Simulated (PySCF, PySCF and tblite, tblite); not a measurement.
# C₈H₁₀: telling isomers apart by computed NMR

Can the signals of one isomer of C₈H₁₀ be assigned among several candidates?

Programs: PySCF 2.14.0 with density-fitted response routines of our own, and tblite 0.8.0. All values are computed, except where a source is named. Atoms count from 0 throughout.

### 1 The molecule as given

18 atoms, charge 0, multiplicity 1; geometry from: MMFF94s geometry. This is the first candidate.

Bonds of the start (Å): C0–C1 1.21, C0–H8 1.07, C1–C2 1.47, C2–C3 1.55, C2–C4 1.54, C2–H9 1.10, C3–H10 1.08, C3–H11 1.10, C3–H12 1.11, C4–C5 1.53, C4–C6 1.47, C4–H13 1.11, C5–H14 1.09, C5–H15 1.08, C5–H16 1.10, C6–C7 1.21, C7–H17 1.06.

### 2 GFN2-xTB relaxation, isomer A, conformer 1

What the job is given:

```
{"job": {"xc": "GFN2-xTB", "basis": "xTB", "kind": "relax"}, "charge": 0, "multiplicity": 1}
C     -1.354500    -1.912300     1.383000
C     -1.090400    -1.122000     0.506600
C     -0.739100    -0.167500    -0.553100
C     -1.712500     1.034400    -0.516200
C      0.733000     0.286700    -0.514600
C      1.690100    -0.879700    -0.773600
C      1.100600     0.983400     0.730700
C      1.406800     1.548900     1.755700
H     -1.602200    -2.604300     2.158000
H     -0.920800    -0.669800    -1.513500
H     -1.491300     1.740600    -1.307800
H     -2.751000     0.689300    -0.638700
H     -1.667900     1.557600     0.460400
H      0.884800     1.000000    -1.348500
H      1.664600    -1.605500     0.043000
H      1.447800    -1.391800    -1.694400
H      2.729200    -0.516900    -0.845200
H      1.664000     2.035200     2.656400
```

The run is started by

```console
$ OMP_NUM_THREADS=1 python ens_run.py task.json out
```

This one command runs the whole study; its stages follow in the order run.

What it wrote:

```text
step      E/eV     max force
  0    -600.92981    1.300
  1    -600.93671    2.686
  2    -600.98134    0.480
  3    -600.99219    0.360
  4    -601.00093    0.393
  5    -601.00312    1.170
  6    -601.01258    0.238
  7    -601.01431    0.114
  8    -601.01669    0.108
  9    -601.01816    0.128
 10    -601.01961    0.093
 11    -601.02055    0.080
 12    -601.02148    0.081
 13    -601.02242    0.096
 14    -601.02338    0.075
 15    -601.02420    0.071
 16    -601.02488    0.065
 17    -601.02549    0.064
 18    -601.02611    0.060
 19    -601.02680    0.077
 20    -601.02759    0.082
 21    -601.02849    0.081
 22    -601.02944    0.078
 23    -601.03030    0.071
 24    -601.03096    0.055
 25    -601.03147    0.052
 26    -601.03198    0.057
 27    -601.03253    0.056
 28    -601.03309    0.052
 29    -601.03359    0.054
 30    -601.03402    0.063
 31    -601.03438    0.050
 32    -601.03464    0.041
 33    -601.03481    0.029
 34    -601.03481    0.029
 35    -601.03487    0.027
 36    -601.03496    0.092
 37    -601.03508    0.024
 38    -601.03512    0.023
 39    -601.03524    0.022
 40    -601.03529    0.050
 41    -601.03533    0.071
 42    -601.03542    0.024
 43    -601.03551    0.034
 44    -601.03562    0.043
 45    -601.03575    0.040
 46    -601.03590    0.033
 47    -601.03603    0.027
 48    -601.03612    0.022
 49    -601.03619    0.019
 50    -601.03624    0.017
 51    -601.03627    0.012
 52    -601.03629    0.011
 53    -601.03631    0.010
 54    -601.03633    0.008
 55    -601.03634    0.008
 56    -601.03635    0.008
 57    -601.03636    0.008
 58    -601.03638    0.010
 59    -601.03639    0.011
 60    -601.03641    0.010
 61    -601.03643    0.010
 62    -601.03645    0.012
 63    -601.03648    0.016
 64    -601.03652    0.018
 65    -601.03656    0.016
 66    -601.03659    0.016
 67    -601.03663    0.016
 68    -601.03667    0.019
 69    -601.03670    0.014
 70    -601.03671    0.005
 71    -601.03671    0.004
```

The energy fell by 0.107 eV, and the atoms moved 0.11 Å (root mean square).

**GFN2-xTB relaxation, isomer A, conformer 2**

What the job is given:

```
{"job": {"xc": "GFN2-xTB", "basis": "xTB", "kind": "relax"}, "charge": 0, "multiplicity": 1}
C      2.816500     0.770200     1.144300
C      1.875000     0.527300     0.415300
C      0.747200     0.213500    -0.464700
C      0.789100    -1.249500    -0.890900
C     -0.603600     0.639600     0.195400
C     -1.034500    -0.245700     1.359800
C     -1.687500     0.692200    -0.822800
C     -2.563400     0.737200    -1.629400
H      3.637800     0.991400     1.783900
H      0.870000     0.813700    -1.376200
H      1.716800    -1.472900    -1.424000
H      0.758600    -1.930500    -0.014600
H     -0.047200    -1.514700    -1.534600
H     -0.477500     1.660800     0.576800
H     -1.932300     0.168300     1.843100
H     -1.273100    -1.263000     1.052600
H     -0.246500    -0.298000     2.129500
H     -3.354300     0.766400    -2.355300
```

What it wrote:

```text
step      E/eV     max force
  0    -600.92526    1.595
  1    -600.86032    4.024
  2    -600.98390    0.576
  3    -600.98498    1.280
  4    -600.99871    0.429
  5    -601.00887    0.375
  6    -601.01461    0.318
  7    -601.01626    0.093
  8    -601.01692    0.066
  9    -601.01754    0.129
 10    -601.01811    0.112
 11    -601.01861    0.050
 12    -601.01913    0.054
 13    -601.01971    0.113
 14    -601.02033    0.113
 15    -601.02095    0.058
 16    -601.02163    0.061
 17    -601.02245    0.105
 18    -601.02330    0.124
 19    -601.02403    0.078
 20    -601.02470    0.070
 21    -601.02539    0.076
 22    -601.02604    0.102
 23    -601.02648    0.065
 24    -601.02670    0.041
 25    -601.02684    0.042
 26    -601.02703    0.071
 27    -601.02730    0.084
 28    -601.02760    0.060
 29    -601.02784    0.031
 30    -601.02784    0.031
 31    -601.02794    0.034
 32    -601.02806    0.167
 33    -601.02833    0.034
 34    -601.02840    0.028
 35    -601.02863    0.047
 36    -601.02865    0.135
 37    -601.02880    0.029
 38    -601.02891    0.046
 39    -601.02907    0.068
 40    -601.02920    0.046
 41    -601.02939    0.035
 42    -601.02961    0.048
 43    -601.02981    0.061
 44    -601.02994    0.035
 45    -601.03003    0.023
 46    -601.03013    0.035
 47    -601.03024    0.049
 48    -601.03033    0.034
 49    -601.03040    0.022
 50    -601.03045    0.023
 51    -601.03051    0.036
 52    -601.03058    0.034
 53    -601.03068    0.027
 54    -601.03081    0.036
 55    -601.03101    0.051
 56    -601.03124    0.065
 57    -601.03147    0.051
 58    -601.03170    0.047
 59    -601.03195    0.057
 60    -601.03225    0.088
 61    -601.03253    0.078
 62    -601.03271    0.035
 63    -601.03280    0.024
 64    -601.03285    0.029
 65    -601.03289    0.031
 66    -601.03292    0.017
 67    -601.03294    0.010
 68    -601.03297    0.023
 69    -601.03301    0.037
 70    -601.03306    0.041
 71    -601.03314    0.027
 72    -601.03320    0.018
 73    -601.03324    0.019
 74    -601.03327    0.023
 75    -601.03329    0.015
 76    -601.03332    0.013
 77    -601.03334    0.021
 78    -601.03338    0.030
 79    -601.03342    0.027
 80    -601.03344    0.013
 81    -601.03346    0.012
 82    -601.03348    0.022
 83    -601.03352    0.039
 84    -601.03358    0.049
 85    -601.03365    0.040
 86    -601.03371    0.018
 87    -601.03375    0.015
 88    -601.03377    0.024
 89    -601.03380    0.019
 90    -601.03381    0.008
 91    -601.03382    0.005
 92    -601.03382    0.006
 93    -601.03382    0.006
 94    -601.03382    0.003
```

Relaxing gained 0.109 eV and moved the atoms by 0.14 Å on average (rms).

### 3 GFN2-xTB relaxation, isomer A, conformer 3

What the job is given:

```
{"job": {"xc": "GFN2-xTB", "basis": "xTB", "kind": "relax"}, "charge": 0, "multiplicity": 1}
C      2.867900     1.006700    -0.112500
C      1.806400     0.468700    -0.338000
C      0.525800    -0.211800    -0.597300
C      0.763600    -1.710300    -0.702500
C     -0.536300     0.166900     0.486900
C     -1.833800    -0.646000     0.362300
C     -0.877800     1.613200     0.392300
C     -1.149500     2.781700     0.336800
H      3.791800     1.494500     0.082000
H      0.155000     0.129800    -1.578400
H      1.042500    -2.138200     0.277500
H     -0.127300    -2.250200    -1.051500
H      1.571600    -1.938700    -1.386000
H     -0.106400    -0.021800     1.472300
H     -2.265600    -0.556800    -0.636400
H     -1.658200    -1.702700     0.594500
H     -2.580100    -0.286700     1.082300
H     -1.398300     3.807900     0.276500
```

What it wrote:

```text
step      E/eV     max force
  0    -600.90869    1.169
  1    -600.92033    2.714
  2    -600.95019    0.812
  3    -600.96287    0.437
  4    -600.97191    0.614
  5    -600.97528    1.198
  6    -600.98544    0.197
  7    -600.98760    0.143
  8    -600.98967    0.120
  9    -600.99056    0.088
 10    -600.99147    0.070
 11    -600.99217    0.073
 12    -600.99307    0.099
 13    -600.99398    0.099
 14    -600.99482    0.072
 15    -600.99548    0.061
 16    -600.99605    0.057
 17    -600.99660    0.053
 18    -600.99703    0.038
 19    -600.99703    0.038
 20    -600.99715    0.061
 21    -600.99728    0.074
 22    -600.99740    0.023
 23    -600.99752    0.029
 24    -600.99765    0.048
 25    -600.99771    0.085
 26    -600.99779    0.040
 27    -600.99787    0.034
 28    -600.99808    0.038
 29    -600.99817    0.037
 30    -600.99832    0.026
 31    -600.99847    0.031
 32    -600.99873    0.052
 33    -600.99906    0.062
 34    -600.99944    0.047
 35    -600.99977    0.035
 36    -601.00008    0.047
 37    -601.00033    0.052
 38    -601.00052    0.033
 39    -601.00067    0.028
 40    -601.00079    0.030
 41    -601.00091    0.031
 42    -601.00100    0.023
 43    -601.00108    0.020
 44    -601.00118    0.026
 45    -601.00132    0.042
 46    -601.00153    0.048
 47    -601.00175    0.036
 48    -601.00193    0.027
 49    -601.00207    0.028
 50    -601.00222    0.028
 51    -601.00236    0.031
 52    -601.00247    0.025
 53    -601.00255    0.020
 54    -601.00260    0.022
 55    -601.00266    0.017
 56    -601.00271    0.017
 57    -601.00275    0.014
 58    -601.00278    0.017
 59    -601.00283    0.022
 60    -601.00291    0.025
 61    -601.00300    0.026
 62    -601.00309    0.028
 63    -601.00316    0.023
 64    -601.00323    0.024
 65    -601.00332    0.023
 66    -601.00343    0.026
 67    -601.00354    0.028
 68    -601.00362    0.022
 69    -601.00369    0.017
 70    -601.00375    0.020
 71    -601.00381    0.021
 72    -601.00388    0.020
 73    -601.00398    0.030
 74    -601.00415    0.036
 75    -601.00437    0.039
 76    -601.00457    0.026
 77    -601.00469    0.025
 78    -601.00478    0.030
 79    -601.00489    0.029
 80    -601.00499    0.020
 81    -601.00504    0.016
 82    -601.00507    0.010
 83    -601.00508    0.008
 84    -601.00508    0.025
 85    -601.00509    0.004
 86    -601.00509    0.003
```

Gain 0.096 eV; displacement 0.16 Å root mean square.

### 4 Shieldings, isomer A, conformer 1: PBE0/pcSseg-1

What the job is given:

```
{"job": {"xc": "PBE0", "basis": "pcSseg-1", "kind": "nmr", "pop": true}, "charge": 0, "multiplicity": 1}
C     -1.241482    -1.844163     1.389794
C     -1.022202    -1.085176     0.491389
C     -0.748645    -0.156264    -0.590587
C     -1.690407     1.046955    -0.496745
C      0.732585     0.289195    -0.555960
C      1.673774    -0.899912    -0.764572
C      1.034340     0.945102     0.703863
C      1.279990     1.480329     1.745235
H     -1.438098    -2.509823     2.176115
H     -0.922894    -0.676314    -1.541882
H     -1.523248     1.724901    -1.331781
H     -2.727412     0.718735    -0.515971
H     -1.512999     1.586375     0.431269
H      0.885604     1.015359    -1.365302
H      1.519092    -1.639072     0.018616
H      1.484419    -1.368256    -1.728743
H      2.710424    -0.571538    -0.733686
H      1.498400     1.949884     2.657292
```

What it wrote:

```text
coarse grid: 14888 points
cycle   1  E = -310.1872497511  dE =  9.975e-01  |g| = 5.019e-01  |ddm| = 3.976e+00
cycle   2  E = -310.1998498805  dE = -1.260e-02  |g| = 4.553e-01  |ddm| = 1.170e+00
cycle   3  E = -310.2531529777  dE = -5.330e-02  |g| = 4.434e-02  |ddm| = 5.276e-01
cycle   4  E = -310.2532845619  dE = -1.316e-04  |g| = 3.748e-02  |ddm| = 7.803e-02
cycle   5  E = -310.2536006282  dE = -3.161e-04  |g| = 1.317e-02  |ddm| = 4.042e-02
cycle   6  E = -310.2536398549  dE = -3.923e-05  |g| = 2.577e-03  |ddm| = 1.232e-02
cycle   7  E = -310.2536414215  dE = -1.567e-06  |g| = 3.843e-04  |ddm| = 2.870e-03
final grid: 143384 points
cycle   8  E = -310.3059426066  dE = -5.866e-05  |g| = 7.916e-03  |ddm| = 7.739e-02
cycle   9  E = -310.3059394507  dE =  3.156e-06  |g| = 8.720e-03  |ddm| = 1.735e-02
cycle  10  E = -310.3059576601  dE = -1.821e-05  |g| = 2.595e-03  |ddm| = 9.728e-03
cycle  11  E = -310.3059592946  dE = -1.635e-06  |g| = 3.647e-04  |ddm| = 2.168e-03
cycle  12  E = -310.3059593239  dE = -2.931e-08  |g| = 1.156e-04  |ddm| = 4.146e-04
cycle  13  E = -310.3059593270  dE = -3.123e-09  |g| = 3.341e-05  |ddm| = 1.555e-04
cycle  14  E = -310.3059593272  dE = -1.862e-10  |g| = 1.901e-05  |ddm| = 4.162e-05
converged SCF energy = -310.3059593272

GIAO shielding tensors (ppm)
atom      isotropic    diamagn.    paramagn.     s11        s22        s33       span
  0 C      108.998     258.655    -149.657     34.693     41.833    250.468    215.775
  1 C       96.551     265.612    -169.061     -5.564      0.265    294.951    300.515
  2 C      152.572     241.145     -88.573    142.431    151.319    163.966     21.535
  3 C      163.857     245.055     -81.198    145.887    158.792    186.892     41.005
  4 C      152.530     241.080     -88.550    142.327    151.291    163.971     21.644
  5 C      163.878     245.060     -81.181    145.900    158.819    186.916     41.016
  6 C       96.555     265.610    -169.055     -5.572      0.262    294.976    300.549
  7 C      108.986     258.694    -149.708     34.664     41.825    250.468    215.803
  8 H       30.174      34.853      -4.679     24.695     25.071     40.755     16.060
  9 H       29.347      29.335       0.012     26.193     27.046     34.801      8.608
 10 H       30.768      28.846       1.922     26.303     28.026     37.974     11.670
 11 H       30.255      27.804       2.450     25.671     27.989     37.104     11.433
 12 H       29.744      28.958       0.786     25.507     30.132     33.594      8.087
 13 H       29.341      29.342      -0.001     26.194     27.044     34.786      8.592
 14 H       29.746      28.958       0.787     25.513     30.122     33.602      8.090
 15 H       30.768      28.850       1.918     26.302     28.027     37.976     11.674
 16 H       30.254      27.806       2.448     25.670     27.992     37.102     11.432
 17 H       30.174      34.869      -4.695     24.697     25.071     40.756     16.059
```

Wall time 26 s (1 thread of Arm Neoverse V2, shared host).

Key values: HOMO -7.63 eV, LUMO 0.75 eV; dipole 0.73 D.

The fields below are evaluated on a grid from the run's orbitals.

Frontier orbitals at PBE0/pcSseg-1, with the share of their density that lies nearest to each atom:

| orbital | energy (eV) | lies on |
| --- | --- | --- |
| HOMO | -7.63 | C0, C7 about 22 % each; C1, C6 about 17 % each |
| LUMO | 0.75 | H9, H13 about 14 % each; 4 C atoms about 10 % each |

ELF in a plane through or near 6 of the atoms.

Ten even steps from '0' (0.00) to '9' (1.00):
```
0000000000000000000000000000
0000000000000000000000000000
0000000000000000000000000000
0000000000000000000000000000
0000000000000000000000000000
0000000000000000000000000000
0000000000011000134310000000
0000000000133200367521100000
0000166301343432515289860000
0001999975724795884899991000
0002999984885874375799991000
0000699825251344531036620000
0000011257630013310000000000
0000000134410001000000000000
0000000000000000000000000000
0000000000000000000000000000
0000000000000000000000000000
0000000000000000000000000000
0000000000000000000000000000
0000000000000000000000000000
```
The map spans 10.8 Å across and 10.1 Å up, centred on the molecule. Atoms in the plane (x, y in Å): C2 (0.7, -0.3), C3 (1.8, 0.7), C4 (-0.7, 0.3), C5 (-1.8, -0.7), H11 (2.8, 0.2), H16 (-2.8, -0.2).

On the surface of density 0.002 e/bohr³ the electrostatic potential runs from -1.22 V near C0 to 1.30 V near H17.

### 5 Shieldings, isomer A, conformer 2: PBE0/pcSseg-1

What the job is given:

```
{"job": {"xc": "PBE0", "basis": "pcSseg-1", "kind": "nmr", "pop": false}, "charge": 0, "multiplicity": 1}
C      2.721848     0.648546     1.237715
C      1.836381     0.476548     0.451283
C      0.744340     0.255846    -0.479330
C      0.736279    -1.200975    -0.949013
C     -0.595518     0.681058     0.175053
C     -0.956919    -0.173797     1.392352
C     -1.660810     0.627260    -0.809610
C     -2.529693     0.561013    -1.629863
H      3.508486     0.802493     1.914417
H      0.903867     0.903098    -1.352187
H      1.635939    -1.411530    -1.523511
H      0.709291    -1.880982    -0.101166
H     -0.132916    -1.381165    -1.578229
H     -0.485400     1.723852     0.501734
H     -1.822529     0.248238     1.898718
H     -1.201884    -1.190084     1.093682
H     -0.120294    -0.198558     2.087595
H     -3.299228     0.515455    -2.341297
```

What it wrote:

```text
coarse grid: 14888 points
cycle   1  E = -310.1899993481  dE =  9.930e-01  |g| = 4.946e-01  |ddm| = 4.041e+00
cycle   2  E = -310.2035403843  dE = -1.354e-02  |g| = 4.443e-01  |ddm| = 1.167e+00
cycle   3  E = -310.2532475176  dE = -4.971e-02  |g| = 5.305e-02  |ddm| = 4.730e-01
cycle   4  E = -310.2534876523  dE = -2.401e-04  |g| = 4.204e-02  |ddm| = 7.521e-02
cycle   5  E = -310.2538910452  dE = -4.034e-04  |g| = 1.364e-02  |ddm| = 3.798e-02
cycle   6  E = -310.2539350029  dE = -4.396e-05  |g| = 2.111e-03  |ddm| = 1.228e-02
cycle   7  E = -310.2539361432  dE = -1.140e-06  |g| = 2.409e-04  |ddm| = 2.156e-03
final grid: 143384 points
cycle   8  E = -310.3064162331  dE = -5.919e-05  |g| = 7.824e-03  |ddm| = 6.103e-02
cycle   9  E = -310.3064121703  dE =  4.063e-06  |g| = 8.820e-03  |ddm| = 1.535e-02
cycle  10  E = -310.3064308410  dE = -1.867e-05  |g| = 2.537e-03  |ddm| = 8.822e-03
cycle  11  E = -310.3064323918  dE = -1.551e-06  |g| = 4.544e-04  |ddm| = 2.087e-03
cycle  12  E = -310.3064324393  dE = -4.752e-08  |g| = 1.114e-04  |ddm| = 4.981e-04
cycle  13  E = -310.3064324424  dE = -3.119e-09  |g| = 1.888e-05  |ddm| = 1.414e-04
cycle  14  E = -310.3064324425  dE = -7.969e-11  |g| = 4.456e-06  |ddm| = 2.674e-05
converged SCF energy = -310.3064324425

GIAO shielding tensors (ppm)
atom      isotropic    diamagn.    paramagn.     s11        s22        s33       span
  0 C      109.697     258.434    -148.737     36.938     44.665    247.488    210.550
  1 C       94.714     260.533    -165.819    -12.396     -0.817    297.353    309.749
  2 C      154.600     243.809     -89.210    141.619    155.205    166.975     25.356
  3 C      170.205     246.216     -76.011    158.188    165.154    187.274     29.086
  4 C      154.589     243.797     -89.207    141.620    155.169    166.980     25.360
  5 C      170.215     246.208     -75.993    158.214    165.156    187.273     29.058
  6 C       94.711     260.524    -165.813    -12.397     -0.826    297.357    309.754
  7 C      109.700     258.436    -148.735     36.946     44.665    247.491    210.544
  8 H       30.161      34.256      -4.095     24.817     25.035     40.629     15.812
  9 H       28.887      28.431       0.457     24.826     27.576     34.260      9.434
 10 H       30.430      28.312       2.118     26.092     27.887     37.310     11.218
 11 H       30.588      29.556       1.031     26.742     29.765     35.256      8.514
 12 H       30.101      29.670       0.430     24.504     29.834     35.963     11.460
 13 H       28.886      28.435       0.451     24.829     27.571     34.257      9.429
 14 H       30.429      28.310       2.120     26.091     27.887     37.309     11.218
 15 H       30.587      29.551       1.036     26.743     29.757     35.261      8.518
 16 H       30.100      29.671       0.429     24.505     29.833     35.963     11.459
 17 H       30.161      34.258      -4.098     24.818     25.035     40.630     15.812
```

It took 18 s on 1 thread of Arm Neoverse V2, shared host.

Key values: HOMO -7.64 eV, LUMO 0.88 eV; dipole 0.28 D.

(Continued in part 2 of 3.)
